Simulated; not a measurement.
Consider vertical energies of changing the electron count of C₂H₆AlCl, SMILES [CH3][Al]([CH3])[Cl] (the Python package of the program (0.2.0)).

`run_ip.py`:
```python
"""Removing and adding an electron on C2H6AlCl at fixed geometry."""

import dft

BASIS_SET = "def2-SVPD"
XC = "B3LYP"
VDW = "d3bj"


def energy(molecule, charge=0, unpaired=0):
    calc = (
        molecule.calculation()
        .basis(gaussian=BASIS_SET)
        .functional(XC, dispersion=VDW)
    )
    if charge:
        calc = calc.charge(charge)
    if unpaired:
        calc = calc.spin("collinear", total=unpaired)
    return calc.run(threads=1).report["free_energy_ev"]

GEOMETRY = """
C    -0.52691    1.37951   -1.00626
Al   -0.27206   -0.48451   -0.34654
C     0.75247   -0.96220    1.29428
Cl   -1.10696   -2.00936   -1.41055
H    -1.13136    1.41022   -1.91919
H    -1.02415    2.01607   -0.26960
H     0.42330    1.87046   -1.23384
H     0.12974   -1.49699    2.01917
H     1.16705   -0.09140    1.80558
H     1.58888   -1.63181    1.06696
"""

molecule = dft.Crystal.molecule()
for line in GEOMETRY.strip().splitlines():
    symbol, *xyz = line.split()
    molecule = molecule.atom(symbol, [float(v) for v in xyz])

# total-energy differences at one geometry
parent = energy(molecule, 0, 0)
cation = energy(molecule, 1, 1)
print(f"E(N)   = {parent:.5f} eV")
print(f"E(N-1) = {cation:.5f} eV  (1 unpaired)")
print(f"vertical ionisation energy {cation - parent:.3f} eV")
anion = energy(molecule, -1, 1)
print(f"E(N+1) = {anion:.5f} eV  (1 unpaired)")
print(f"vertical electron affinity {parent - anion:.3f} eV" + ("" if anion < parent else " (unbound in this basis)"))
print(f"fundamental gap IP - EA = {cation + anion - 2 * parent:.3f} eV")
```

What does it cost to change the electron count at this fixed geometry?

At this unrelaxed geometry removing an electron costs 9.80 eV and an added one is unbound in this basis (by 0.57 eV).

The output:

```console
$ python run_ip.py
E(N)   = -21288.07599 eV
E(N-1) = -21278.27397 eV  (1 unpaired)
vertical ionisation energy 9.802 eV
E(N+1) = -21287.50605 eV  (1 unpaired)
vertical electron affinity -0.570 eV (unbound in this basis)
fundamental gap IP - EA = 10.372 eV
```

What to keep in mind:
- Total energies depend on the basis set; only differences at equal settings carry meaning.
- The geometry is a force-field or estimated start, not a minimum of this method, and the basis set is short of its limit. All parts are taken at fixed geometry, without zero-point energy. At an unrelaxed start these energies can be a whole eV from those at the minimum, and a small affinity can change sign.
- b3lyp holds the VWN-RPA fit, as in Gaussian; the form of ORCA and Turbomole is b3lyp5.
- A negative electron affinity means that the anion is unbound here; its size hangs on the basis and tends to about zero as the basis grows, and so does its part in any gap built on it.
- Timing: 44 s on 1 thread of Arm Neoverse V1, on a shared host, peak memory 0.46 GiB.

(Lines on the test bed's own set-up are left out of the output.)
